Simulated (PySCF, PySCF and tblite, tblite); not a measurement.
# C₆H₁₂O₃S: telling isomers apart by computed NMR, part 3 of 4

PySCF and tblite. Atoms count from 0. Earlier steps stand in the parts before.

## (8) Shieldings, isomer B, conformer 2: PBE0/6-31G*

What the job is given:

```
{"job": {"xc": "PBE0", "basis": "6-31G*", "kind": "nmr", "pop": false}, "charge": 0, "multiplicity": 1}
C      3.005980     0.102358     0.809353
O      1.826180    -0.675778     0.718973
C      1.075403    -0.455922    -0.419185
C     -0.092186    -1.416341    -0.487858
C     -1.106725    -0.968063     0.572217
C     -1.451038     0.491820     0.329009
C     -2.572287     0.719567    -0.660433
S      0.132738     1.160054    -0.357011
O      0.717101     2.098938     0.566122
O     -0.055521     1.616617    -1.709850
H      3.649016    -0.069799    -0.060998
H      2.768741     1.164789     0.885757
H      3.513300    -0.231451     1.711876
H      1.680283    -0.423394    -1.332827
H     -0.531068    -1.363888    -1.484242
H      0.237201    -2.436942    -0.292529
H     -1.999374    -1.594031     0.530329
H     -0.644553    -1.085417     1.553238
H     -1.617608     1.040884     1.253026
H     -2.377739     0.184400    -1.585916
H     -3.522427     0.383789    -0.248115
H     -2.645828     1.777198    -0.899403
```

What it wrote:

```text
coarse grid: 18840 points
cycle   1  E = -858.7956176147  dE =  2.114e+00  |g| = 1.194e+00  |ddm| = 4.534e+00
cycle   2  E = -858.1103648172  dE =  6.853e-01  |g| = 2.239e+00  |ddm| = 3.308e+00
cycle   3  E = -859.0637250000  dE = -9.534e-01  |g| = 2.236e-01  |ddm| = 2.396e+00
cycle   4  E = -859.0741385436  dE = -1.041e-02  |g| = 9.243e-02  |ddm| = 3.383e-01
cycle   5  E = -859.0758987506  dE = -1.760e-03  |g| = 2.753e-02  |ddm| = 9.967e-02
cycle   6  E = -859.0760464183  dE = -1.477e-04  |g| = 6.531e-03  |ddm| = 2.893e-02
cycle   7  E = -859.0760531904  dE = -6.772e-06  |g| = 2.996e-03  |ddm| = 7.899e-03
final grid: 177088 points
cycle   8  E = -858.9778087775  dE = -3.135e-05  |g| = 1.428e-02  |ddm| = 3.469e-02
cycle   9  E = -858.9777538426  dE =  5.493e-05  |g| = 2.164e-02  |ddm| = 3.530e-02
cycle  10  E = -858.9778545115  dE = -1.007e-04  |g| = 3.358e-03  |ddm| = 2.259e-02
cycle  11  E = -858.9778567864  dE = -2.275e-06  |g| = 3.606e-04  |ddm| = 3.132e-03
cycle  12  E = -858.9778568051  dE = -1.869e-08  |g| = 2.111e-04  |ddm| = 5.465e-04
cycle  13  E = -858.9778568135  dE = -8.398e-09  |g| = 5.593e-05  |ddm| = 2.221e-04
cycle  14  E = -858.9778568140  dE = -5.323e-10  |g| = 2.026e-05  |ddm| = 6.534e-05
converged SCF energy = -858.9778568140

GIAO shielding tensors (ppm)
atom      isotropic    diamagn.    paramagn.     s11        s22        s33       span
  0 C      139.723     245.183    -105.460    110.261    117.261    191.647     81.386
  1 O      293.506     393.333     -99.827    250.350    296.742    333.425     83.075
  2 C      104.551     254.763    -150.211     84.436     99.866    129.351     44.915
  3 C      168.694     249.093     -80.399    156.680    167.448    181.953     25.273
  4 C      168.388     247.222     -78.834    148.933    173.693    182.539     33.606
  5 C      141.565     255.353    -113.788    117.357    129.223    178.115     60.758
  6 C      180.963     247.722     -66.759    169.013    181.681    192.195     23.181
  7 S      206.203    1049.398    -843.196    118.476    232.388    267.744    149.269
  8 O      145.188     397.418    -252.229    102.637    143.063    189.864     87.227
  9 O      151.299     397.047    -245.749     89.052    140.355    224.489    135.437
 10 H       29.179      28.805       0.374     25.529     26.626     35.383      9.854
 11 H       27.381      28.557      -1.176     20.734     28.906     32.504     11.771
 12 H       28.782      29.042      -0.260     24.652     26.297     35.399     10.747
 13 H       28.611      32.169      -3.558     25.512     29.205     31.116      5.604
 14 H       30.538      31.923      -1.385     26.873     28.991     35.749      8.876
 15 H       30.509      30.819      -0.310     26.129     28.370     37.027     10.897
 16 H       30.875      31.538      -0.663     25.934     29.315     37.375     11.441
 17 H       29.851      31.593      -1.742     25.823     28.521     35.209      9.386
 18 H       29.598      32.129      -2.532     26.120     28.748     33.925      7.805
 19 H       31.419      30.485       0.933     27.376     30.905     35.976      8.600
 20 H       31.488      29.392       2.095     26.909     28.879     38.675     11.766
 21 H       30.944      29.008       1.936     25.843     29.454     37.533     11.690
```

Wall time 50 s (1 thread of Arm Neoverse N1, shared host).

Key values: HOMO -7.03 eV, LUMO 1.62 eV; dipole 3.87 D.

## (9) Boltzmann average, isomer B: properties at PBE0/6-31G*

What the job is given:

```
{"job": {"study": "conf", "smiles": "CO[C@H]1CC[C@H](C)S1(=O)=O", "search": {"seed": 7979, "n_embed": 90, "ff_keep": 18, "window": 2.5, "nmax": 6, "temps": [250, 298.15, 350], "t_ref": 298.15, "order": 0.0005}, "level": {"nmr": {"xc": "PBE0", "basis": "6-31G*"}}, "kind": "conf"}, "charge": 0, "multiplicity": 1}
C      3.005980     0.102358     0.809353
O      1.826180    -0.675778     0.718973
C      1.075403    -0.455922    -0.419185
C     -0.092186    -1.416341    -0.487858
C     -1.106725    -0.968063     0.572217
C     -1.451038     0.491820     0.329009
C     -2.572287     0.719567    -0.660433
S      0.132738     1.160054    -0.357011
O      0.717101     2.098938     0.566122
O     -0.055521     1.616617    -1.709850
H      3.649016    -0.069799    -0.060998
H      2.768741     1.164789     0.885757
H      3.513300    -0.231451     1.711876
H      1.680283    -0.423394    -1.332827
H     -0.531068    -1.363888    -1.484242
H      0.237201    -2.436942    -0.292529
H     -1.999374    -1.594031     0.530329
H     -0.644553    -1.085417     1.553238
H     -1.617608     1.040884     1.253026
H     -2.377739     0.184400    -1.585916
H     -3.522427     0.383789    -0.248115
H     -2.645828     1.777198    -0.899403
```

What it wrote:

```text
conformer  sym    E(xTB)   E(DFT)   G(298.15 K)  weight  dipole/D
    1     C1      0.000    0.123    0.004   0.4984    3.976
    2     C1      0.232    0.000    0.000   0.5016    3.874

mean shielding (ppm) by class
class atoms           250 K   298.15 K      350 K
  0 C  0             140.05    140.054    140.057
  1 O  1            292.271    292.255    292.242
  2 C  2            103.365     103.35    103.337
  3 C  3            167.565    167.551    167.538
  4 C  4            169.443    169.456    169.467
  5 C  5            140.598    140.585    140.575
  6 C  6            182.426    182.445     182.46
  7 S  7            214.046    214.145    214.229
  8 O  8            146.596    146.614    146.629
  9 O  9            155.011    155.058    155.098
 10 H  10,11,12      28.496     28.497     28.497
 11 H  13            28.493     28.492      28.49
 12 H  14            30.347     30.344     30.342
 13 H  15            30.582     30.583     30.583
 14 H  16            30.947     30.948     30.949
 15 H  17            30.212     30.216      30.22
 16 H  18            29.718      29.72     29.721
 17 H  19,20,21      31.226     31.225     31.225
```

The search (ETKDG and KDG, MMFF94s, GFN2-xTB) embedded 90 structures, kept 4 distinct ones after the force field and 3 after xTB; 2 were carried on (window 2.5 kcal/mol at the search's own energies). Energies: PBE0/6-31G* with D3(BJ).

The conformers at 298 K:

| no. | group | mirror pair | ΔE xTB | ΔE DFT | ΔG | weight (%) | μ (D) | C0–O1–C2–S7 (°) | A, B, C (GHz) |
| --- | --- | --- | --- | --- | --- | --- | --- | --- | --- |
| 1 | C1 | no | 0.00 | 0.12 | 0.00 | 49.8 | 3.98 | -69 | 1.92, 1.03, 0.80 |
| 2 | C1 | no | 0.23 | 0.00 | 0.00 | 50.2 | 3.87 | -75 | 1.81, 1.08, 0.85 |

Energies in kcal/mol. ΔG holds xTB vibrations and rotation, symmetry numbers and mirror pairs.

Weights (%) by temperature:

| no. | 250 K | 298 K | 350 K |
| --- | --- | --- | --- |
| 2 | 50.8 | 50.2 | 49.6 |
| 1 | 49.2 | 49.8 | 50.4 |

Other ways of weighting, at the same temperature:

| scheme | 2 | 1 | mean μ (D) |
| --- | --- | --- | --- |
| DFT free energy | 50 | 50 | 3.92 |
| DFT energy, symmetry counted | 55 | 45 | 3.92 |
| DFT energy alone | 55 | 45 | 3.92 |
| xTB energy, symmetry counted | 40 | 60 | 3.94 |
| xTB free energy | 36 | 64 | 3.94 |
| lowest conformer only | 100 | 0 | 3.87 |
| equal weights | 50 | 50 | 3.92 |

Shifts against references run at the same level (1H TMS 32.41, 13C TMS 196.4, 17O H2O 326.0 ppm of shielding), by class of atoms, at 298 K:

| atoms | environment | no. 2 | no. 1 | average |
| --- | --- | --- | --- | --- |
| C2 | sp3 CH bonded to O and S | 91.8 | 94.2 | 93.0 |
| C0 | methyl carbon bonded to O | 56.7 | 56.0 | 56.3 |
| C5 | sp3 CH bonded to S | 54.8 | 56.8 | 55.8 |
| C3 | sp3 CH2 in a ring | 27.7 | 30.0 | 28.8 |
| C4 | sp3 CH2 in a ring | 28.0 | 25.9 | 26.9 |
| C6 | methyl carbon | 15.4 | 12.5 | 13.9 |
| H13 | hydrogen on an sp3 CH bonded to O and S | 3.80 | 4.04 | 3.92 |
| H10, H11, H12 | hydrogen on a methyl carbon bonded to O | 3.96 | 3.87 | 3.91 |
| H18 | hydrogen on an sp3 CH bonded to S | 2.81 | 2.57 | 2.69 |
| H17 | hydrogen on an sp3 CH2 in a ring | 2.56 | 1.83 | 2.20 |
| H14 | hydrogen on an sp3 CH2 in a ring | 1.87 | 2.26 | 2.07 |
| H15 | hydrogen on an sp3 CH2 in a ring | 1.90 | 1.75 | 1.83 |
| H16 | hydrogen on an sp3 CH2 in a ring | 1.54 | 1.39 | 1.46 |
| H19, H20, H21 | hydrogen on a methyl carbon | 1.13 | 1.24 | 1.19 |
| O8 | S=O oxygen | 180.8 | 177.9 | 179.3 |
| O9 | S=O oxygen | 174.7 | 167.1 | 170.9 |
| O1 | ether oxygen | 32.5 | 35.0 | 33.7 |
| S7 | sulfone sulfur | 206 (σ) | 222 (σ) | 214 (σ) |

Effective distances for nuclear Overhauser effects, ⟨r⁻⁶⟩^(−1/6) over all pairs of two classes (Å): H14···H15 1.77; H16···H17 1.77; H17···H18 2.42; H13···H14 2.43; H15···H17 2.47; H14···H16 2.50; H18···H19 2.62; H10···H13 2.71.

## (10) Shieldings, isomer B, conformer 1: PBE0/6-31G*

What the job is given:

```
{"job": {"xc": "PBE0", "basis": "6-31G*", "grid": 1, "scf": {"aux": "def2-universal-jkfit"}, "kind": "nmr", "pop": false}, "charge": 0, "multiplicity": 1}
C      3.145514    -0.743707     0.320664
O      2.250910     0.010467    -0.487625
C      1.119052     0.486196     0.125316
C      0.330736     1.361435    -0.843746
C     -1.169990     1.218821    -0.559337
C     -1.489919    -0.265045    -0.420516
C     -2.795335    -0.570691     0.288166
S     -0.079369    -0.867795     0.549494
O      0.362517    -2.153610     0.045307
O     -0.407333    -0.744728     1.961428
H      2.707611    -1.708451     0.592491
H      4.040994    -0.904286    -0.280971
H      3.408943    -0.191243     1.231017
H      1.321963     0.977897     1.087945
H      0.641386     2.403971    -0.751611
H      0.553710     1.023197    -1.859330
H     -1.422452     1.736291     0.371184
H     -1.750575     1.666338    -1.368864
H     -1.425826    -0.775434    -1.384598
H     -3.629184    -0.168306    -0.287495
H     -2.922577    -1.647900     0.388217
H     -2.801188    -0.124033     1.282016
```

What it wrote:

```text
final grid: 82600 points
cycle   1  E = -858.6943019628  dE =  2.069e+00  |g| = 1.204e+00  |ddm| = 4.528e+00
cycle   2  E = -857.9514070030  dE =  7.429e-01  |g| = 2.306e+00  |ddm| = 3.487e+00
cycle   3  E = -858.9689107367  dE = -1.018e+00  |g| = 2.140e-01  |ddm| = 2.535e+00
cycle   4  E = -858.9783969752  dE = -9.486e-03  |g| = 9.194e-02  |ddm| = 3.263e-01
cycle   5  E = -858.9801367685  dE = -1.740e-03  |g| = 2.867e-02  |ddm| = 9.825e-02
cycle   6  E = -858.9802941569  dE = -1.574e-04  |g| = 7.478e-03  |ddm| = 3.063e-02
cycle   7  E = -858.9803032981  dE = -9.141e-06  |g| = 3.311e-03  |ddm| = 9.337e-03
cycle   8  E = -858.9803054352  dE = -2.137e-06  |g| = 5.964e-04  |ddm| = 3.433e-03
cycle   9  E = -858.9803055040  dE = -6.878e-08  |g| = 2.142e-04  |ddm| = 8.316e-04
cycle  10  E = -858.9803055146  dE = -1.064e-08  |g| = 3.434e-05  |ddm| = 2.538e-04
cycle  11  E = -858.9803055148  dE = -1.619e-10  |g| = 2.613e-05  |ddm| = 6.368e-05
converged SCF energy = -858.9803055148

GIAO shielding tensors (ppm)
atom      isotropic    diamagn.    paramagn.     s11        s22        s33       span
  0 C      139.880     245.087    -105.207    110.118    117.907    191.616     81.498
  1 O      291.645     390.441     -98.796    266.370    287.946    320.620     54.250
  2 C      103.977     255.439    -151.461     85.723     96.795    129.414     43.690
  3 C      165.494     247.440     -81.945    147.129    170.131    179.224     32.095
  4 C      169.368     248.262     -78.895    154.057    168.210    185.837     31.780
  5 C      141.181     256.761    -115.581    124.627    129.100    169.815     45.188
  6 C      182.327     246.612     -64.285    173.002    178.396    195.583     22.581
  7 S      219.834    1050.291    -830.457    110.178    242.595    306.728    196.550
  8 O      145.671     397.539    -251.869     95.339    128.849    212.823    117.485
  9 O      154.693     398.102    -243.409     93.620    140.534    229.924    136.304
 10 H       27.611      28.165      -0.554     21.534     28.370     32.928     11.394
 11 H       28.642      28.535       0.107     24.565     26.159     35.202     10.637
 12 H       29.178      28.670       0.508     26.025     26.351     35.157      9.131
 13 H       28.303      32.700      -4.397     26.127     28.923     29.859      3.731
 14 H       30.047      30.482      -0.435     25.443     28.475     36.223     10.780
 15 H       30.502      31.722      -1.220     26.079     30.131     35.298      9.219
 16 H       30.898      31.976      -1.078     26.655     30.306     35.733      9.079
 17 H       30.483      30.981      -0.497     25.559     28.997     36.894     11.334
 18 H       29.727      33.065      -3.338     26.973     28.834     33.374      6.401
 19 H       31.326      28.902       2.423     26.663     29.177     38.137     11.474
 20 H       30.917      28.441       2.475     25.944     28.914     37.892     11.948
 21 H       31.049      29.423       1.626     26.953     30.307     35.888      8.936
```

Wall time 34 s (1 thread of Arm Neoverse N1, shared host).

This run: HOMO -7.05 eV, LUMO 1.46 eV; dipole 3.96 D.

## (11) Single-point energy, isomer B, conformer 1: OLYP/6-31G*

Changed since step 10:

```diff
@@ -1,2 +1,2 @@
-{"job": {"xc": "PBE0", "basis": "6-31G*", "grid": 1, "scf": {"aux": "def2-universal-jkfit"}, "kind": "nmr", "pop": false}, "charge": 0, "multiplicity": 1}
+{"job": {"xc": "OLYP", "basis": "6-31G*", "kind": "sp"}, "charge": 0, "multiplicity": 1}
 C      3.145514    -0.743707     0.320664
```

What it wrote:

```text
coarse grid: 18840 points
cycle   1  E = -859.2261415683  dE =  1.770e+00  |g| = 1.347e+00  |ddm| = 4.615e+00
cycle   2  E = -857.3708344253  dE =  1.855e+00  |g| = 3.283e+00  |ddm| = 5.239e+00
cycle   3  E = -859.5382257134  dE = -2.167e+00  |g| = 4.653e-01  |ddm| = 4.331e+00
cycle   4  E = -859.5870679818  dE = -4.884e-02  |g| = 1.949e-01  |ddm| = 7.858e-01
cycle   5  E = -859.5946096964  dE = -7.542e-03  |g| = 8.073e-02  |ddm| = 2.369e-01
cycle   6  E = -859.5958143672  dE = -1.205e-03  |g| = 2.784e-02  |ddm| = 9.407e-02
cycle   7  E = -859.5959469124  dE = -1.325e-04  |g| = 1.200e-02  |ddm| = 3.481e-02
cycle   8  E = -859.5959763352  dE = -2.942e-05  |g| = 2.431e-03  |ddm| = 1.331e-02
cycle   9  E = -859.5959775284  dE = -1.193e-06  |g| = 8.166e-04  |ddm| = 3.360e-03
final grid: 177088 points
cycle  10  E = -859.4710315779  dE =  1.143e-05  |g| = 2.841e-02  |ddm| = 6.066e-02
cycle  11  E = -859.4704597228  dE =  5.719e-04  |g| = 5.932e-02  |ddm| = 8.990e-02
cycle  12  E = -859.4711901269  dE = -7.304e-04  |g| = 8.800e-03  |ddm| = 6.605e-02
cycle  13  E = -859.4712065919  dE = -1.647e-05  |g| = 9.918e-04  |ddm| = 8.467e-03
cycle  14  E = -859.4712067631  dE = -1.711e-07  |g| = 4.141e-04  |ddm| = 1.426e-03
cycle  15  E = -859.4712068013  dE = -3.820e-08  |g| = 9.956e-05  |ddm| = 5.600e-04
cycle  16  E = -859.4712068025  dE = -1.258e-09  |g| = 6.588e-05  |ddm| = 1.621e-04
cycle  17  E = -859.4712068034  dE = -8.765e-10  |g| = 9.010e-06  |ddm| = 6.986e-05
converged SCF energy = -859.4712068034
```

It took 60 s on 1 thread of Arm Neoverse N1, shared host.

This run: HOMO -5.43 eV, LUMO 0.76 eV; dipole 3.68 D.

## (12) Shieldings, isomer B, conformer 2: PBE0/6-31G*

What the job is given:

```
{"job": {"xc": "PBE0", "basis": "6-31G*", "grid": 1, "scf": {"aux": "def2-universal-jkfit"}, "kind": "nmr", "pop": false}, "charge": 0, "multiplicity": 1}
C      3.013715     0.109360     0.831761
O      1.806008    -0.631941     0.709093
C      1.065751    -0.439450    -0.435327
C     -0.076497    -1.441284    -0.476047
C     -1.118485    -0.975356     0.554436
C     -1.427171     0.500678     0.311593
C     -2.571986     0.746779    -0.655379
S      0.125475     1.150964    -0.391239
O      0.717939     2.107006     0.525744
O     -0.112188     1.558743    -1.767095
H      3.616008     0.026245    -0.081082
H      2.809025     1.163313     1.039851
H      3.559316    -0.328952     1.668786
H      1.672788    -0.411665    -1.349799
H     -0.509183    -1.464929    -1.478651
H      0.291969    -2.436331    -0.221422
H     -2.025182    -1.579316     0.478891
H     -0.698905    -1.102855     1.555930
H     -1.579722     1.040859     1.247762
H     -2.399796     0.226783    -1.597141
H     -3.504248     0.388495    -0.218065
H     -2.665042     1.812236    -0.861066
```

What it wrote:

```text
final grid: 82600 points
cycle   1  E = -858.6983487051  dE =  2.065e+00  |g| = 1.196e+00  |ddm| = 4.525e+00
cycle   2  E = -857.9952546235  dE =  7.031e-01  |g| = 2.258e+00  |ddm| = 3.382e+00
cycle   3  E = -858.9683146693  dE = -9.731e-01  |g| = 2.214e-01  |ddm| = 2.455e+00
cycle   4  E = -858.9783157501  dE = -1.000e-02  |g| = 9.468e-02  |ddm| = 3.377e-01
cycle   5  E = -858.9801453586  dE = -1.830e-03  |g| = 2.738e-02  |ddm| = 1.011e-01
cycle   6  E = -858.9802919064  dE = -1.465e-04  |g| = 6.479e-03  |ddm| = 2.897e-02
cycle   7  E = -858.9802984207  dE = -6.514e-06  |g| = 3.146e-03  |ddm| = 8.076e-03
cycle   8  E = -858.9803003434  dE = -1.923e-06  |g| = 6.178e-04  |ddm| = 3.284e-03
cycle   9  E = -858.9803004160  dE = -7.260e-08  |g| = 2.164e-04  |ddm| = 8.472e-04
cycle  10  E = -858.9803004270  dE = -1.095e-08  |g| = 3.293e-05  |ddm| = 2.555e-04
cycle  11  E = -858.9803004272  dE = -1.696e-10  |g| = 2.240e-05  |ddm| = 6.043e-05
converged SCF energy = -858.9803004272

GIAO shielding tensors (ppm)
atom      isotropic    diamagn.    paramagn.     s11        s22        s33       span
  0 C      138.459     244.550    -106.091    108.145    115.757    191.476     83.332
  1 O      294.604     393.595     -98.991    256.301    293.608    333.904     77.603
  2 C      105.212     255.030    -149.817     86.247     99.584    129.806     43.560
  3 C      167.489     248.747     -81.258    153.844    166.174    182.449     28.605
  4 C      167.012     246.948     -79.936    145.580    172.628    182.828     37.248
  5 C      143.160     255.510    -112.350    120.191    130.875    178.414     58.224
  6 C      179.508     247.346     -67.838    167.543    180.301    190.680     23.136
  7 S      206.402    1049.590    -843.189    109.796    233.264    276.146    166.350
  8 O      144.713     397.599    -252.886    101.192    139.053    193.892     92.700
  9 O      147.313     397.215    -249.902     83.853    132.434    225.653    141.801
 10 H       29.148      28.699       0.449     25.733     26.439     35.271      9.538
 11 H       27.388      28.520      -1.131     21.079     28.246     32.839     11.760
 12 H       28.679      28.889      -0.210     24.526     26.218     35.294     10.768
 13 H       28.557      32.042      -3.485     25.474     29.127     31.070      5.595
 14 H       30.377      31.711      -1.334     26.723     28.700     35.707      8.984
 15 H       30.475      30.839      -0.364     26.232     28.338     36.855     10.623
 16 H       30.852      31.591      -0.739     25.954     29.419     37.183     11.229
 17 H       29.716      31.546      -1.830     25.803     28.254     35.090      9.287
 18 H       29.507      32.174      -2.667     26.135     28.517     33.869      7.734
 19 H       31.237      30.342       0.894     27.375     30.536     35.799      8.424
 20 H       31.476      29.447       2.029     26.873     29.041     38.514     11.641
 21 H       30.842      28.914       1.928     25.793     29.221     37.513     11.720
```

It took 34 s on 1 thread of Arm Neoverse N1, shared host.

Key values: HOMO -7.06 eV, LUMO 1.60 eV; dipole 3.91 D.

## (13) Single-point energy, isomer B, conformer 2: OLYP/6-31G*

Changed since step 12:

```diff
@@ -1,2 +1,2 @@
-{"job": {"xc": "PBE0", "basis": "6-31G*", "grid": 1, "scf": {"aux": "def2-universal-jkfit"}, "kind": "nmr", "pop": false}, "charge": 0, "multiplicity": 1}
+{"job": {"xc": "OLYP", "basis": "6-31G*", "kind": "sp"}, "charge": 0, "multiplicity": 1}
 C      3.013715     0.109360     0.831761
```

What it wrote:

```text
coarse grid: 18840 points
cycle   1  E = -859.2278799087  dE =  1.766e+00  |g| = 1.341e+00  |ddm| = 4.612e+00
cycle   2  E = -857.4661582030  dE =  1.762e+00  |g| = 3.211e+00  |ddm| = 5.059e+00
cycle   3  E = -859.5351240011  dE = -2.069e+00  |g| = 4.748e-01  |ddm| = 4.166e+00
cycle   4  E = -859.5851620049  dE = -5.004e-02  |g| = 1.988e-01  |ddm| = 8.002e-01
cycle   5  E = -859.5929798992  dE = -7.818e-03  |g| = 7.759e-02  |ddm| = 2.429e-01
cycle   6  E = -859.5941163550  dE = -1.136e-03  |g| = 2.468e-02  |ddm| = 8.866e-02
cycle   7  E = -859.5942115166  dE = -9.516e-05  |g| = 1.253e-02  |ddm| = 3.175e-02
cycle   8  E = -859.5942433437  dE = -3.183e-05  |g| = 2.416e-03  |ddm| = 1.354e-02
cycle   9  E = -859.5942445288  dE = -1.185e-06  |g| = 8.095e-04  |ddm| = 3.422e-03
final grid: 177088 points
cycle  10  E = -859.4695742700  dE =  1.454e-05  |g| = 2.944e-02  |ddm| = 5.914e-02
cycle  11  E = -859.4689960418  dE =  5.782e-04  |g| = 6.023e-02  |ddm| = 8.926e-02
cycle  12  E = -859.4697426099  dE = -7.466e-04  |g| = 9.097e-03  |ddm| = 6.557e-02
cycle  13  E = -859.4697599185  dE = -1.731e-05  |g| = 1.158e-03  |ddm| = 8.829e-03
cycle  14  E = -859.4697601445  dE = -2.260e-07  |g| = 4.706e-04  |ddm| = 1.579e-03
cycle  15  E = -859.4697601916  dE = -4.710e-08  |g| = 1.567e-04  |ddm| = 6.383e-04
cycle  16  E = -859.4697601961  dE = -4.528e-09  |g| = 5.688e-05  |ddm| = 2.129e-04
cycle  17  E = -859.4697601968  dE = -6.733e-10  |g| = 9.345e-06  |ddm| = 6.594e-05
converged SCF energy = -859.4697601968
```

Wall time 61 s (1 thread of Arm Neoverse N1, shared host).

Key values: HOMO -5.44 eV, LUMO 0.86 eV; dipole 3.65 D.

[end of part 3 of 4]
